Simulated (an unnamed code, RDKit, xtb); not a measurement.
# C3H7FOSi: which of the isomers drawn lies lowest?, part 2 of 2

A sample of isomers of C3H7FOSi is drawn. Aim: find which of them has the lowest free energy at 298.15 K, then its properties. The sample is small against all isomers, and the most stable one of this formula need not be in it.

xtb, the unnamed code and PySCF; isolated molecules. The steps go on from the part before.

## 10. c886b at MP2/def2-TZVPP

Contents of input.yaml:

```yaml
crystal:
  periodic: [false, false, false]
  atoms:
    - {symbol: C, position_ang: [-0.106987, -1.198654, -0.393377]}
    - {symbol: C, position_ang: [-1.345476, -0.434413, 0.136553]}
    - {symbol: C, position_ang: [-0.880815, 0.476735, 1.290684]}
    - {symbol: F, position_ang: [1.371366, 1.030956, -1.542805]}
    - {symbol: O, position_ang: [0.419423, 0.991776, 0.991296]}
    - {symbol: Si, position_ang: [1.208047, 0.128064, -0.197472]}
    - {symbol: H, position_ang: [2.583238, -0.236332, 0.208192]}
    - {symbol: H, position_ang: [0.135999, -2.059611, 0.254986]}
    - {symbol: H, position_ang: [-0.246368, -1.581891, -1.414906]}
    - {symbol: H, position_ang: [-2.151849, -1.108145, 0.469500]}
    - {symbol: H, position_ang: [-1.760418, 0.189674, -0.673164]}
    - {symbol: H, position_ang: [-1.571551, 1.321332, 1.446023]}
    - {symbol: H, position_ang: [-0.830382, -0.090372, 2.239214]}
basis:
  gaussian: {orbitals: def2-TZVPP}
magnetization: {spin_polarized: false}
correlation: {method: mp2, frozen_orbitals: {H: 0, Si: 5, F: 1, C: 1, O: 1}}
```

Started as:

```
$ dft run input.yaml --threads 2 --pin off --max-ram 4350MiB --events-out events.jsonl --progress --plain --runs-dir runs
```

Standard output:

```text
Warning: RAYON_NUM_THREADS=2 ignored (pool sized by the plan → 2); use --threads N
Functional definition: HF
  name "HF"
  exchange = exact_x
  correlation = 0
1759 factors; integrals over basis functions are off by at most 8.7e-4 eV
mean field evaluation 1: about -15809.2470 eV, gradient 4.6e1 eV
mean field evaluation 2: about -15809.5734 eV, gradient 4.6e1 eV
mean field evaluation 4: about -15814.2056 eV, gradient 4.7e0 eV
mean field evaluation 8: about -15814.2831 eV, gradient 3.3e-1 eV
mean field -15814.28340440 eV, -581.1641958054 hartree, gradient 4.5e-6 eV, S^2 0.000000; 0 other end points of the search recorded, 0 dependent functions left out
10 core orbitals not correlated: weight in the atoms' cores, before any rotation towards them, 1.000 or more for the frozen orbitals, at most 0.000 for the correlated occupied ones
reference -15814.28340440 eV, -581.1641958054 hartree; 18, 18 occupied and 267, 267 virtual orbitals, 1759 factors
second order -30.24761857 eV of doubles, -0.00000000 eV of singles
Total energy: -15844.53102297 eV, -582.2757752851 hartree
```

Wall time 13 s (2 threads of Intel Xeon, shared host); peak memory 0.9 GiB.

## 11. c137a at CCSD(T)/def2-SVP

Contents of input.yaml:

```yaml
crystal:
  periodic: [false, false, false]
  atoms:
    - {symbol: C, position_ang: [0.364464, 0.602525, 0.683228]}
    - {symbol: C, position_ang: [-0.924590, 0.152649, 1.398213]}
    - {symbol: C, position_ang: [0.712373, -0.452168, -0.370617]}
    - {symbol: F, position_ang: [1.373327, 0.771063, 1.617047]}
    - {symbol: O, position_ang: [-1.816180, -0.380459, 0.430703]}
    - {symbol: Si, position_ang: [-1.018880, -1.005007, -0.922183]}
    - {symbol: H, position_ang: [0.198632, 1.582634, 0.199811]}
    - {symbol: H, position_ang: [-0.651563, -0.607355, 2.156279]}
    - {symbol: H, position_ang: [-1.412763, 0.990770, 1.920676]}
    - {symbol: H, position_ang: [-1.526159, -0.367954, -2.169016]}
    - {symbol: H, position_ang: [-1.173092, -2.481936, -1.039382]}
    - {symbol: H, position_ang: [1.219540, -1.294452, 0.131552]}
    - {symbol: H, position_ang: [1.384315, -0.069218, -1.152300]}
basis:
  gaussian:
    orbitals: def2-SVP
correlation:
  method: ccsd_t
  frozen_orbitals: {H: 0, Si: 5, F: 1, C: 1, O: 1}
```

Started as:

```
$ dft run input.yaml --threads 2 --pin off --max-ram 4350MiB --events-out events.jsonl --progress --plain --runs-dir runs
```

Standard output (excerpt; [...] marks lines left out):

```text
Warning: RAYON_NUM_THREADS=2 ignored (pool sized by the plan → 2); use --threads N
[... 2 set-up lines as earlier in the session ...]
[...]
1223 factors; integrals over basis functions are off by at most 1.4e-3 eV
[...]
mean field -15799.57074253 eV, -580.6235154543 hartree, gradient 1.0e-6 eV, S^2 0.000000; 0 other end points of the search recorded, 0 dependent functions left out
10 core orbitals not correlated: weight in the atoms' cores, before any rotation towards them, 1.000 or more for the frozen orbitals, at most 0.000 for the correlated occupied ones
reference -15799.57074253 eV, -580.6235154543 hartree; 18, 18 occupied and 95, 95 virtual orbitals, 1223 factors
second order -23.75130800 eV of doubles, -0.00000000 eV of singles
cycle   1  -24.49513530 eV  change   -7.4e-1 eV  update   1.1e-1
[...]
cycle   9  -25.24308724 eV  change   -3.9e-6 eV  update   2.1e-5
perturbative correction -0.67861085 eV, -0.0249384887 hartree
Total energy: -15825.49244062 eV, -581.5761202886 hartree
```

It took 17 s on 2 threads of Intel Xeon, shared host; peak memory 0.81 GiB.

## 12. The ranking

Energies in kcal/mol from c886b; G adds the thermal terms to the CCSD(T)/def2-SVP + MP2/def2-TZVPP - MP2/def2-SVP energy. The columns left of the relaxed level are at the tight-binding geometries.

| label | SMILES | spin | GFN2-xTB | HF/STO-3G | r2SCAN-D4/def2-SVP | B3LYP/def2-SVP | HF/def2-SVP | MP2/def2-SVP | CCSD(T)/def2-SVP + MP2/def2-TZVPP - MP2/def2-SVP | G | share at equilibrium | T1 |
| --- | --- | --- | --- | --- | --- | --- | --- | --- | --- | --- | --- | --- |
| c886b | F[Si@@H]1CCCO1 | singlet | 0.0 | 0.0 | 0.0 | 0.0 | 0.0 | 0.0 | 0.0 | 0.0 | 100.0 % | 0.011 |
| c137a | F[C@@H]1CO[SiH2]C1 | singlet | 36.7 | 22.6 | 49.4 | 48.1 | 49.1 | 52.7 | 54.0 | 52.0 | < 0.1 % | 0.011 |
| c835a | FC/C=C\O[SiH3] | singlet | 51.5 | 73.6 | 75.0 | 67.3 | 68.1 | 76.3 | 77.4 | 69.9 | < 0.1 % | 0.012 |

Lowest found: c886b, `F[Si@@H]1CCCO1`, a singlet. Bond lengths: C1–C2 1.549 Å, C2–C3 1.542 Å, C3–O5 1.430 Å, C1–Si6 1.878 Å, F4–Si6 1.628 Å, O5–Si6 1.668 Å, Si6–H7 1.479 Å, C1–H8 1.105 Å, C1–H9 1.100 Å, C2–H10 1.102 Å, C2–H11 1.103 Å, C3–H12 1.102 Å, C3–H13 1.106 Å. Some angles: C1–C2–C3 107.9°, C2–C1–Si6 100.1°, C2–C3–O5 109.3°, C3–O5–Si6 113.1°, C1–Si6–F4 112.1°, C1–Si6–O5 96.3°, F4–Si6–O5 110.4°, C1–C2–H10 112.8°, C1–C2–H11 109.2°, C3–C2–H10 110.8°.

```xyz
13

C    -0.1070   -1.1987   -0.3934
C    -1.3455   -0.4344    0.1366
C    -0.8808    0.4767    1.2907
F     1.3714    1.0310   -1.5428
O     0.4194    0.9918    0.9913
Si    1.2080    0.1281   -0.1975
H     2.5832   -0.2363    0.2082
H     0.1360   -2.0596    0.2550
H    -0.2464   -1.5819   -1.4149
H    -2.1518   -1.1081    0.4695
H    -1.7604    0.1897   -0.6732
H    -1.5716    1.3213    1.4460
H    -0.8304   -0.0904    2.2392
```

## 13. Summary of results

The summary covers parts 1 to 2.

| quantity | value |
| --- | --- |
| lowest structure found | F[Si@@H]1CCCO1, singlet |
| next finalist | F[C@@H]1CO[SiH2]C1, singlet, 52.0 kcal/mol higher in G |
| share at equilibrium, among the finalists | 100.0 % |
| funnel | 33 starts, 29 minima at GFN2-xTB, 6 screening runs, 3 relaxed, 3 ranked |

In words: `F[Si@@H]1CCCO1` comes out lowest. The margin of 52.0 kcal/mol over the next finalist is beyond the usual error of the last level; it says nothing of structures that weren't ranked. GFN2-xTB, HF/STO-3G, r2SCAN-D4/def2-SVP, B3LYP/def2-SVP, HF/def2-SVP and MP2/def2-SVP already put its bonding pattern lowest among the structures in one piece. Lowest found is not proven lowest: the search is finite, and each finalist counts with one conformer. Only 14 drawn patterns were tried, so whole families of isomers are missing, and the result ranks this sample alone.
